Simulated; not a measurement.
Run this with the DFT code, driven from Python and show what comes out.

Script `bde_ch5b2clte.py`:
```python
"""Cost of removing each kind of hydrogen from CH5B2ClTe, fragments frozen."""

import dft as az


def total_energy(molecule, charge=0, unpaired=0):
    calc = molecule.calculation().basis(gaussian="def2-SVP").functional("b3lyp", dispersion="d4")
    if charge:
        calc = calc.charge(charge)
    if unpaired:
        calc = calc.spin("collinear", total=unpaired)
    report = calc.run(threads=1).report
    if report["published_state_doubts"]:
        print("  doubts:", report["published_state_doubts"])
    return report["free_energy_ev"]

def without(molecule, index):
    rest = az.Crystal.molecule()
    for i, site in enumerate(molecule.cartesian_sites):
        if i != index:
            rest = rest.atom(site.symbol, site.position_ang)
    return rest


def main() -> None:
    geometry_ang = [
        ("C", (-0.1315, -1.3553, -0.5616)),
        ("B", (0.165, -0.4989, 0.7454)),
        ("Cl", (0.842, -1.3705, 2.1939)),
        ("B", (-0.015, 1.1537, 0.8254)),
        ("Te", (-0.9246, 2.25, -0.9094)),
        ("H", (0.0648, -2.3674, -0.4332)),
        ("H", (0.4377, -0.9097, -1.4201)),
        ("H", (-1.2237, -1.1942, -0.8039)),
        ("H", (0.1912, 1.7445, 1.8595)),
        ("H", (0.6773, 2.4966, -1.4929)),
    ]
    system = az.Crystal.molecule()
    for symbol, xyz in geometry_ang:
        system = system.atom(symbol, xyz)

    whole = total_energy(system, 0)
    hydrogen = total_energy(az.Crystal.molecule().atom("H", (0, 0, 0)), 0, 1)
    print(f"E(molecule) = {whole:.5f} eV, E(H) = {hydrogen:.5f} eV")
    for index in [7, 8, 9]:
        radical = total_energy(without(system, index), 0, 1)
        print(f"H{index}: homolysis {(radical + hydrogen - whole):.3f} eV")


if __name__ == "__main__":
    main()
```

```console
$ python bde_ch5b2clte.py
E(molecule) = -22284.42978 eV, E(H) = -13.63995 eV
H7: homolysis 4.675 eV
H8: homolysis 4.178 eV
H9: homolysis 2.233 eV
```

Caveats:
- Total energies depend on the basis set; only differences at equal settings carry meaning.
- The geometry is a force-field or estimated start, not a minimum of this method, and the basis set is short of its limit. All parts are taken at fixed geometry, without zero-point energy.
- def2 sets replace the cores of elements past krypton by effective core potentials.
- b3lyp holds the VWN-RPA fit, as in Gaussian; the form of ORCA and Turbomole is b3lyp5.
- The spin-orbit lowering of heavy atoms is left out.
- It ran for 53 s on 1 thread of Arm Neoverse V1 (shared host), peak memory 0.4 GiB.
